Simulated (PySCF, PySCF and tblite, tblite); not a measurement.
# C₅H₁₀BFO: a scan of pyramidal angle, part 3 of 4

PySCF and tblite. Atoms count from 0.

### 13 Shieldings, coordinate held at -32.9: PBE0/pcSseg-1 in methanol

Job settings and geometry (Å):

```
{"job": {"kind": "nmr", "xc": "PBE0", "basis": "pcSseg-1", "solvent": "methanol", "every": 1, "pop": false}, "charge": 0, "multiplicity": 1}
C      3.517032    -0.551327     0.673228
C      2.277393    -0.152343     0.037531
C      1.247460     0.189195    -0.483213
B     -0.049761     0.612688    -1.203637
F     -0.536922    -0.292249    -2.118973
O     -1.289744     0.518944     0.034163
C     -1.353410    -0.791740     0.573840
C     -2.543118     0.939804    -0.476630
H      3.871303     0.237570     1.337231
H      4.277119    -0.739840    -0.084861
H      3.369329    -1.462926     1.253651
H     -0.129281     1.740330    -1.567603
H     -2.063921    -0.809802     1.404194
H     -0.352685    -1.033739     0.926735
H     -1.653574    -1.516309    -0.188385
H     -2.857432     0.312051    -1.315389
H     -2.425273     1.965415    -0.819272
H     -3.292443     0.898241     0.318285
```

The program printed:

```text
coarse grid: 14888 points
cycle   1  E = -395.8337616511  dE =  8.000e-01  |g| = 6.148e-01  |ddm| = 3.881e+00
cycle   2  E = -395.8082401577  dE =  2.552e-02  |g| = 7.665e-01  |ddm| = 1.279e+00
cycle   3  E = -395.9040244513  dE = -9.578e-02  |g| = 1.109e-01  |ddm| = 7.260e-01
cycle   4  E = -395.9061742451  dE = -2.150e-03  |g| = 5.289e-02  |ddm| = 1.228e-01
cycle   5  E = -395.9067908362  dE = -6.166e-04  |g| = 1.846e-02  |ddm| = 4.604e-02
cycle   6  E = -395.9068657617  dE = -7.493e-05  |g| = 2.783e-03  |ddm| = 1.695e-02
cycle   7  E = -395.9068675738  dE = -1.812e-06  |g| = 4.281e-04  |ddm| = 2.865e-03
final grid: 143784 points
cycle   8  E = -395.9698577738  dE = -4.571e-05  |g| = 1.363e-02  |ddm| = 4.020e-02
cycle   9  E = -395.9698270017  dE =  3.077e-05  |g| = 1.944e-02  |ddm| = 1.924e-02
cycle  10  E = -395.9698911924  dE = -6.419e-05  |g| = 1.999e-03  |ddm| = 1.130e-02
cycle  11  E = -395.9698920687  dE = -8.763e-07  |g| = 3.887e-04  |ddm| = 1.896e-03
cycle  12  E = -395.9698920908  dE = -2.207e-08  |g| = 2.497e-04  |ddm| = 4.173e-04
cycle  13  E = -395.9698921054  dE = -1.468e-08  |g| = 4.060e-05  |ddm| = 1.936e-04
cycle  14  E = -395.9698921059  dE = -4.237e-10  |g| = 8.166e-06  |ddm| = 5.235e-05
converged SCF energy = -395.9698921059

GIAO shielding tensors (ppm)
atom      isotropic    diamagn.    paramagn.     s11        s22        s33       span
  0 C      182.410     252.640     -70.231    174.211    174.571    198.447     24.235
  1 C       80.850     276.157    -195.307    -10.661     -1.509    254.720    265.382
  2 C       96.093     261.121    -165.028      5.948      7.564    274.767    268.819
  3 B       93.201     190.697     -97.496     78.287     97.405    103.910     25.623
  4 F      359.670     470.816    -111.145    276.427    311.859    490.725    214.298
  5 O      299.855     400.840    -100.984    270.986    288.530    340.050     69.064
  6 C      126.011     250.509    -124.498     95.200     99.736    183.098     87.897
  7 C      123.236     243.977    -120.742     88.462     96.636    184.608     96.146
  8 H       29.541      28.287       1.254     24.407     27.719     36.498     12.091
  9 H       29.536      25.955       3.581     24.448     27.617     36.543     12.094
 10 H       29.553      30.375      -0.822     24.388     28.092     36.180     11.791
 11 H       28.317      32.292      -3.975     25.981     28.260     30.710      4.729
 12 H       28.069      30.673      -2.604     24.329     25.794     34.083      9.754
 13 H       26.977      33.285      -6.308     21.586     27.849     31.497      9.911
 14 H       28.125      31.690      -3.564     24.693     26.490     33.193      8.499
 15 H       27.910      28.257      -0.348     23.868     26.348     33.513      9.645
 16 H       27.747      28.494      -0.747     23.583     25.310     34.347     10.765
 17 H       27.925      27.440       0.484     24.098     25.274     34.403     10.305
```

It took 25 s on 1 thread of Intel Xeon Platinum 8488C, shared host; peak memory 0.9 GiB.

This run: HOMO -7.46 eV, LUMO 0.54 eV; dipole 4.88 D.

### 14 Couplings, coordinate held at 39.8: B3LYP/pcJ-1+6-31G*

Job settings and geometry (Å):

```
{"job": {"kind": "j", "xc": "B3LYP", "basis": {"default": "6-31G*", "H": "pcJ-1", "F": "pcJ-1", "B": "pcJ-1"}, "nuclei": ["H", "F", "B"], "every": 2, "pop": false}, "charge": 0, "multiplicity": 1}
C      3.487664    -0.831655     0.441495
C      2.273205    -0.170546     0.011171
C      1.263569     0.382401    -0.341415
B     -0.028823     1.086825    -0.782965
F     -0.175908     1.308337    -2.113025
O     -1.304273    -0.274749    -0.544736
C     -1.366412    -0.461226     0.860261
C     -2.521432     0.295611    -1.004472
H      3.978853    -0.244025     1.217443
H      4.168633    -0.946030    -0.401671
H      3.253141    -1.819012     0.841188
H     -0.472732     1.952235    -0.098165
H     -1.602894     0.470764     1.378852
H     -0.386354    -0.810608     1.180696
H     -2.124885    -1.213923     1.095242
H     -3.336944    -0.418894    -0.856533
H     -2.400362     0.499508    -2.066404
H     -2.748108     1.226950    -0.480180
```

The program printed:

```text
coarse grid: 14888 points
cycle   1  E = -396.4045914618  dE =  7.515e-01  |g| = 7.050e-01  |ddm| = 3.658e+00
cycle   2  E = -396.3210609491  dE =  8.353e-02  |g| = 1.011e+00  |ddm| = 1.494e+00
cycle   3  E = -396.4984691547  dE = -1.774e-01  |g| = 1.793e-01  |ddm| = 9.256e-01
cycle   4  E = -396.5047122889  dE = -6.243e-03  |g| = 8.654e-02  |ddm| = 2.239e-01
cycle   5  E = -396.5063927992  dE = -1.681e-03  |g| = 2.862e-02  |ddm| = 8.371e-02
cycle   6  E = -396.5065830025  dE = -1.902e-04  |g| = 3.944e-03  |ddm| = 2.695e-02
cycle   7  E = -396.5065856608  dE = -2.658e-06  |g| = 1.989e-03  |ddm| = 3.815e-03
final grid: 143784 points
cycle   8  E = -396.4716906135  dE = -1.020e-04  |g| = 9.578e-03  |ddm| = 4.218e-02
cycle   9  E = -396.4716752193  dE =  1.539e-05  |g| = 1.355e-02  |ddm| = 1.478e-02
cycle  10  E = -396.4717076578  dE = -3.244e-05  |g| = 2.190e-03  |ddm| = 8.852e-03
cycle  11  E = -396.4717086286  dE = -9.708e-07  |g| = 7.118e-04  |ddm| = 2.260e-03
cycle  12  E = -396.4717087182  dE = -8.959e-08  |g| = 3.972e-04  |ddm| = 8.577e-04
cycle  13  E = -396.4717087566  dE = -3.842e-08  |g| = 4.672e-05  |ddm| = 3.499e-04
cycle  14  E = -396.4717087571  dE = -4.561e-10  |g| = 1.546e-05  |ddm| = 5.160e-05
converged SCF energy = -396.4717087571

Indirect spin-spin couplings (Hz)
  i      j    bonds     total        FC       PSO       DSO        SD
  3 B    4 F    1   -127.327   -87.458   -40.594     0.819    -0.094
  3 B    8 H    4     -1.537    -1.473     0.095    -0.171     0.013
  3 B    9 H    4     -1.748    -1.691     0.121    -0.192     0.014
  3 B   10 H    4     -1.190    -1.118     0.103    -0.187     0.013
  3 B   11 H    1    153.075   152.626    -1.377     1.456     0.370
  3 B   12 H    3      1.241     1.172    -0.283     0.375    -0.022
  3 B   13 H    3      0.779     0.729    -0.267     0.326    -0.009
  3 B   14 H    3      3.707     3.848     0.295    -0.441     0.005
  3 B   15 H    3      2.020     2.182     0.317    -0.485     0.005
  3 B   16 H    3      0.191     0.190    -0.109     0.109     0.001
  3 B   17 H    3      0.947     0.897    -0.240     0.320    -0.029
  4 F    8 H    5      4.259     4.442     0.372    -0.651     0.095
  4 F    9 H    5      9.998    10.412    -0.069    -0.329    -0.016
  4 F   10 H    5      1.784     2.230     0.172    -0.636     0.019
  4 F   11 H    2     54.124    57.710    -2.357    -0.667    -0.563
  4 F   12 H    4      0.189     0.356     0.695    -0.833    -0.030
  4 F   13 H    4     -0.242     0.627     0.192    -0.963    -0.097
  4 F   14 H    4      4.370     4.741     0.939    -1.403     0.094
  4 F   15 H    4      1.778     1.873     1.107    -1.265     0.064
  4 F   16 H    4      4.005     4.059    -1.276     1.611    -0.389
  4 F   17 H    4     -0.934    -1.161     0.482    -0.041    -0.214
  8 H    9 H    2    -16.727   -16.182     2.382    -2.927         -
  8 H   10 H    2    -17.362   -16.831     2.368    -2.900         -
  8 H   11 H    5      2.344     2.492     0.227    -0.375         -
  8 H   15 H    7     -0.190     0.012     0.442    -0.644         -
  8 H   16 H    7     -0.189     0.005     0.452    -0.646         -
  8 H   17 H    7     -0.156     0.001     0.349    -0.507         -
  9 H   10 H    2    -17.580   -17.048     2.365    -2.897         -
  9 H   11 H    5      1.005     1.234     0.553    -0.782         -
  9 H   12 H    7     -0.257    -0.017     0.487    -0.726         -
  9 H   17 H    7     -0.177     0.016     0.445    -0.638         -
 10 H   12 H    7     -0.160    -0.033     0.199    -0.326         -
 10 H   13 H    7      0.202    -0.030    -0.758     0.990         -
 10 H   17 H    7     -0.196    -0.022     0.377    -0.551         -
 11 H   12 H    4      0.190    -0.339    -1.592     2.122         -
 11 H   14 H    4     -0.559    -0.133     0.905    -1.331         -
 11 H   15 H    4     -0.541    -0.110     0.930    -1.361         -
 12 H   13 H    2    -13.240   -12.717     1.674    -2.197         -
 12 H   14 H    2     -9.625    -9.073     1.820    -2.373         -
 12 H   15 H    4      0.463     0.703     0.472    -0.711         -
 12 H   16 H    4     -0.624    -0.025     1.182    -1.781         -
 12 H   17 H    4      0.410    -0.142    -1.371     1.924         -
 13 H   14 H    2    -12.905   -12.329     1.829    -2.405         -
 13 H   15 H    4     -0.765    -0.145     1.248    -1.868         -
 13 H   16 H    4      2.280     2.908     1.481    -2.109         -
 13 H   17 H    4     -0.603    -0.028     1.174    -1.749         -
 14 H   15 H    4      0.311    -0.086    -0.967     1.363         -
 14 H   16 H    4     -0.766    -0.131     1.239    -1.874         -
 14 H   17 H    4      0.454     0.699     0.476    -0.721         -
 15 H   16 H    2    -12.935   -12.330     1.795    -2.400         -
 15 H   17 H    2     -9.538    -8.963     1.801    -2.377         -
 16 H   17 H    2    -13.198   -12.628     1.627    -2.196         -
```

It took 54 s on 1 thread of Intel Xeon Platinum 8488C, shared host; peak memory 1.1 GiB.

In short: HOMO -6.67 eV, LUMO 0.51 eV; dipole 3.91 D.

### 15 Couplings, coordinate held at -0.2: B3LYP/pcJ-1+6-31G*

Job settings and geometry (Å):

```
{"job": {"kind": "j", "xc": "B3LYP", "basis": {"default": "6-31G*", "H": "pcJ-1", "F": "pcJ-1", "B": "pcJ-1"}, "nuclei": ["H", "F", "B"], "every": 2, "pop": false}, "charge": 0, "multiplicity": 1}
C      3.443131    -0.567267     0.759329
C      2.254851    -0.128904     0.055121
C      1.269068     0.245354    -0.526646
B      0.055682     0.758283    -1.323117
F     -0.198563     0.122042    -2.501007
O     -1.355927     0.207842    -0.375015
C     -1.322935    -0.883738     0.514806
C     -2.607262     0.845566    -0.475676
H      3.776851     0.206474     1.451443
H      4.241722    -0.767901     0.044833
H      3.237240    -1.479829     1.320369
H     -0.131590     1.929679    -1.360093
H     -1.576481    -0.560818     1.530929
H     -0.306062    -1.271988     0.497961
H     -2.024992    -1.662604     0.197605
H     -3.371866     0.144143    -0.827429
H     -2.500721     1.652544    -1.196420
H     -2.911230     1.253982     0.495200
```

The program printed:

```text
coarse grid: 14888 points
cycle   1  E = -396.4059758409  dE =  7.669e-01  |g| = 7.076e-01  |ddm| = 3.651e+00
cycle   2  E = -396.3221981871  dE =  8.378e-02  |g| = 1.015e+00  |ddm| = 1.613e+00
cycle   3  E = -396.5000568774  dE = -1.779e-01  |g| = 1.816e-01  |ddm| = 9.953e-01
cycle   4  E = -396.5066255135  dE = -6.569e-03  |g| = 8.816e-02  |ddm| = 2.389e-01
cycle   5  E = -396.5084061514  dE = -1.781e-03  |g| = 2.658e-02  |ddm| = 8.440e-02
cycle   6  E = -396.5085693402  dE = -1.632e-04  |g| = 3.061e-03  |ddm| = 2.606e-02
cycle   7  E = -396.5085716458  dE = -2.306e-06  |g| = 5.453e-04  |ddm| = 3.562e-03
final grid: 143784 points
cycle   8  E = -396.4734291589  dE = -9.495e-05  |g| = 7.666e-03  |ddm| = 3.444e-02
cycle   9  E = -396.4734235684  dE =  5.591e-06  |g| = 9.246e-03  |ddm| = 1.286e-02
cycle  10  E = -396.4734413751  dE = -1.781e-05  |g| = 2.281e-03  |ddm| = 7.461e-03
cycle  11  E = -396.4734425257  dE = -1.151e-06  |g| = 6.311e-04  |ddm| = 2.282e-03
cycle  12  E = -396.4734426098  dE = -8.412e-08  |g| = 2.877e-04  |ddm| = 6.911e-04
cycle  13  E = -396.4734426268  dE = -1.694e-08  |g| = 3.219e-05  |ddm| = 2.457e-04
cycle  14  E = -396.4734426270  dE = -2.317e-10  |g| = 9.597e-06  |ddm| = 4.289e-05
converged SCF energy = -396.4734426270

Indirect spin-spin couplings (Hz)
  i      j    bonds     total        FC       PSO       DSO        SD
  3 B    4 F    1   -127.677   -90.661   -38.176     0.823     0.337
  3 B    8 H    4     -1.790    -1.728     0.096    -0.171     0.014
  3 B    9 H    4     -1.659    -1.596     0.104    -0.181     0.015
  3 B   10 H    4     -1.140    -1.075     0.122    -0.202     0.014
  3 B   11 H    1    147.331   146.868    -1.321     1.429     0.356
  3 B   12 H    3      0.371     0.480     0.186    -0.300     0.004
  3 B   13 H    3      0.866     0.817    -0.251     0.332    -0.032
  3 B   14 H    3      0.122     0.235     0.215    -0.334     0.006
  3 B   15 H    3      0.416     0.541     0.209    -0.336     0.002
  3 B   16 H    3      1.126     1.075    -0.289     0.383    -0.043
  3 B   17 H    3      0.301     0.426     0.162    -0.277    -0.009
  4 F    8 H    5      8.655     8.742     0.496    -0.726     0.143
  4 F    9 H    5      5.750     6.102     0.005    -0.358     0.001
  4 F   10 H    5      1.038     1.550     0.046    -0.538    -0.020
  4 F   11 H    2     55.900    59.411    -2.181    -0.729    -0.602
  4 F   12 H    4      1.665     1.874     1.139    -1.400     0.052
  4 F   13 H    4      0.235     0.151     0.218     0.007    -0.141
  4 F   16 H    4      0.556     0.014     0.234     0.371    -0.063
  4 F   17 H    4      0.215     0.312     1.284    -1.358    -0.023
  8 H    9 H    2    -17.125   -16.588     2.370    -2.906         -
  8 H   10 H    2    -16.778   -16.243     2.366    -2.901         -
  8 H   11 H    5      2.295     2.445     0.226    -0.376         -
  8 H   14 H    7     -0.241    -0.015     0.465    -0.690         -
  8 H   15 H    7     -0.181     0.016     0.431    -0.629         -
  9 H   10 H    2    -17.774   -17.245     2.357    -2.886         -
  9 H   12 H    7     -0.246    -0.027     0.440    -0.659         -
  9 H   13 H    7     -0.209    -0.076     0.101    -0.234         -
  9 H   14 H    7     -0.247    -0.036     0.434    -0.646         -
  9 H   17 H    7     -0.205    -0.012     0.410    -0.603         -
 10 H   11 H    5      1.515     1.760     0.579    -0.824         -
 10 H   14 H    7     -0.153    -0.068     0.130    -0.216         -
 10 H   16 H    7     -0.175     0.007     0.401    -0.584         -
 11 H   12 H    4     -0.302    -0.046     0.723    -0.979         -
 11 H   13 H    4      0.256     0.403     0.859    -1.006         -
 11 H   14 H    4      0.184     0.559     1.215    -1.590         -
 11 H   15 H    4     -0.552    -0.192     0.829    -1.190         -
 11 H   17 H    4     -0.246    -0.090     0.194    -0.350         -
 12 H   13 H    2    -13.581   -13.037     1.730    -2.274         -
 12 H   14 H    2     -8.551    -8.016     1.865    -2.400         -
 12 H   15 H    4      0.625     0.883     0.531    -0.789         -
 12 H   16 H    4     -0.823    -0.208     1.245    -1.860         -
 12 H   17 H    4      0.464     0.085    -0.933     1.312         -
 13 H   14 H    2    -13.330   -12.767     1.752    -2.315         -
 13 H   15 H    4     -0.715    -0.127     1.208    -1.795         -
 13 H   16 H    4      1.678     2.281     1.463    -2.065         -
 13 H   17 H    4     -0.778    -0.195     1.204    -1.787         -
 14 H   15 H    4      0.377    -0.007    -0.953     1.337         -
 14 H   16 H    4     -0.757    -0.144     1.235    -1.847         -
 14 H   17 H    4      0.637     0.909     0.563    -0.836         -
 15 H   16 H    2    -13.675   -13.055     1.822    -2.442         -
 15 H   17 H    2     -8.837    -8.278     1.897    -2.456         -
 16 H   17 H    2    -13.073   -12.434     1.859    -2.498         -
```

Run time: 60 s. Hardware: 1 thread of Intel Xeon Platinum 8488C, shared host; peak memory 1.1 GiB.

This run: HOMO -6.65 eV, LUMO 0.63 eV; dipole 4.53 D.

### 16 Couplings, coordinate held at -40: B3LYP/pcJ-1+6-31G*

Job settings and geometry (Å):

```
{"job": {"kind": "j", "xc": "B3LYP", "basis": {"default": "6-31G*", "H": "pcJ-1", "F": "pcJ-1", "B": "pcJ-1"}, "nuclei": ["H", "F", "B"], "every": 2, "pop": false}, "charge": 0, "multiplicity": 1}
C      3.512306    -0.552616     0.663893
C      2.273243    -0.165121     0.021525
C      1.247334     0.169643    -0.512130
B     -0.054580     0.592539    -1.214635
F     -0.614311    -0.332864    -2.050131
O     -1.287210     0.594375     0.157382
C     -1.350393    -0.764015     0.581604
C     -2.518905     0.944075    -0.463317
H      3.856568     0.241816     1.326350
H      4.275923    -0.736054    -0.091625
H      3.369524    -1.463182     1.246855
H     -0.140315     1.708131    -1.606519
H     -2.111288    -0.866485     1.360696
H     -0.370349    -1.016520     0.982701
H     -1.583283    -1.430134    -0.251324
H     -2.722146     0.311316    -1.329447
H     -2.437587     1.981331    -0.782792
H     -3.332461     0.847729     0.261807
```

The program printed:

```text
coarse grid: 14888 points
cycle   1  E = -396.4078898132  dE =  7.526e-01  |g| = 6.949e-01  |ddm| = 3.654e+00
cycle   2  E = -396.3373288765  dE =  7.056e-02  |g| = 9.679e-01  |ddm| = 1.494e+00
cycle   3  E = -396.4981784076  dE = -1.608e-01  |g| = 1.812e-01  |ddm| = 9.091e-01
cycle   4  E = -396.5045862390  dE = -6.408e-03  |g| = 8.666e-02  |ddm| = 2.290e-01
cycle   5  E = -396.5063016942  dE = -1.715e-03  |g| = 2.635e-02  |ddm| = 8.353e-02
cycle   6  E = -396.5064605882  dE = -1.589e-04  |g| = 3.742e-03  |ddm| = 2.603e-02
cycle   7  E = -396.5064633313  dE = -2.743e-06  |g| = 1.611e-03  |ddm| = 3.904e-03
final grid: 143784 points
cycle   8  E = -396.4718449059  dE = -9.612e-05  |g| = 9.588e-03  |ddm| = 4.030e-02
cycle   9  E = -396.4718286556  dE =  1.625e-05  |g| = 1.371e-02  |ddm| = 1.582e-02
cycle  10  E = -396.4718618513  dE = -3.320e-05  |g| = 2.280e-03  |ddm| = 9.460e-03
cycle  11  E = -396.4718629155  dE = -1.064e-06  |g| = 7.334e-04  |ddm| = 2.344e-03
cycle  12  E = -396.4718630132  dE = -9.771e-08  |g| = 3.967e-04  |ddm| = 8.803e-04
cycle  13  E = -396.4718630513  dE = -3.812e-08  |g| = 4.327e-05  |ddm| = 3.538e-04
cycle  14  E = -396.4718630517  dE = -3.945e-10  |g| = 1.544e-05  |ddm| = 5.407e-05
converged SCF energy = -396.4718630517

Indirect spin-spin couplings (Hz)
  i      j    bonds     total        FC       PSO       DSO        SD
  3 B    4 F    1   -134.966   -98.771   -37.349     0.875     0.279
  3 B    8 H    4     -1.855    -1.792     0.096    -0.172     0.013
  3 B    9 H    4     -1.552    -1.487     0.097    -0.177     0.015
  3 B   10 H    4     -1.071    -1.012     0.125    -0.198     0.014
  3 B   11 H    1    151.151   150.665    -1.331     1.427     0.390
  3 B   12 H    3      1.485     1.639     0.349    -0.511     0.008
  3 B   13 H    3      0.394     0.359    -0.193     0.256    -0.028
  3 B   14 H    3      0.487     0.471    -0.121     0.148    -0.010
  3 B   15 H    3      0.699     0.682    -0.170     0.188    -0.002
  3 B   16 H    3      0.565     0.526    -0.176     0.244    -0.028
  3 B   17 H    3      2.293     2.453     0.334    -0.499     0.006
  4 F    8 H    5     10.159    10.278     0.484    -0.737     0.134
  4 F    9 H    5      2.755     3.056     0.082    -0.410     0.027
  4 F   10 H    5      3.765     4.257     0.005    -0.444    -0.053
  4 F   11 H    2     58.228    61.410    -1.999    -0.639    -0.545
  4 F   12 H    4      2.345     2.388     1.198    -1.267     0.026
  4 F   13 H    4     -1.070    -1.245     0.641    -0.212    -0.254
  4 F   14 H    4      3.562     3.146    -1.043     1.832    -0.373
  4 F   15 H    4      2.967     2.551    -1.043     1.798    -0.338
  4 F   16 H    4     -0.875    -1.227     1.017    -0.397    -0.269
  4 F   17 H    4      1.116     1.119     1.219    -1.229     0.007
  8 H    9 H    2    -17.483   -16.946     2.374    -2.911         -
  8 H   10 H    2    -16.616   -16.081     2.371    -2.906         -
  8 H   11 H    5      1.379     1.542     0.273    -0.436         -
  8 H   14 H    7     -0.209     0.012     0.428    -0.650         -
  8 H   15 H    7     -0.200    -0.006     0.452    -0.646         -
  9 H   10 H    2    -17.638   -17.107     2.364    -2.895         -
  9 H   12 H    7     -0.275    -0.032     0.511    -0.754         -
  9 H   13 H    7     -0.212    -0.052     0.183    -0.344         -
  9 H   14 H    7     -0.196    -0.018     0.332    -0.510         -
  9 H   15 H    7     -0.187    -0.014     0.428    -0.601         -
  9 H   16 H    7     -0.182    -0.009     0.390    -0.563         -
 10 H   11 H    5      2.220     2.468     0.609    -0.857         -
 10 H   13 H    7      0.246     0.008    -0.783     1.020         -
 10 H   15 H    7     -0.168    -0.005     0.375    -0.537         -
 10 H   16 H    7     -0.195    -0.011     0.402    -0.586         -
 11 H   12 H    4      0.713     1.128     1.277    -1.692         -
 11 H   13 H    4      0.158     0.341     1.025    -1.208         -
 11 H   14 H    4     -0.279    -0.102     1.167    -1.344         -
 11 H   15 H    4      0.160     0.142    -0.059     0.077         -
 11 H   16 H    4      0.365    -0.061    -1.366     1.793         -
 12 H   13 H    2    -12.818   -12.253     1.773    -2.338         -
 12 H   14 H    2     -9.630    -9.107     1.690    -2.213         -
 12 H   15 H    4      0.264     0.524     0.466    -0.726         -
 12 H   16 H    4     -0.631    -0.010     1.229    -1.850         -
 12 H   17 H    4      0.224    -0.236    -1.092     1.553         -
 13 H   14 H    2    -13.529   -13.045     1.491    -1.975         -
 13 H   15 H    4     -0.750    -0.168     1.188    -1.771         -
 13 H   16 H    4      2.517     3.142     1.506    -2.131         -
 13 H   17 H    4     -0.511     0.099     1.223    -1.833         -
 14 H   15 H    4      0.398    -0.132    -1.491     2.021         -
 14 H   16 H    4     -0.748    -0.125     1.242    -1.865         -
 14 H   17 H    4      0.457     0.644     0.314    -0.501         -
 15 H   16 H    2    -13.020   -12.446     1.650    -2.225         -
 15 H   17 H    2     -9.979    -9.427     1.716    -2.268         -
 16 H   17 H    2    -13.003   -12.384     1.860    -2.479         -
```

Wall time 57 s (1 thread of Intel Xeon Platinum 8488C, shared host); peak memory 1.1 GiB.

Key values: HOMO -6.66 eV, LUMO 0.61 eV; dipole 3.39 D.

(Continued in part 4 of 4.)
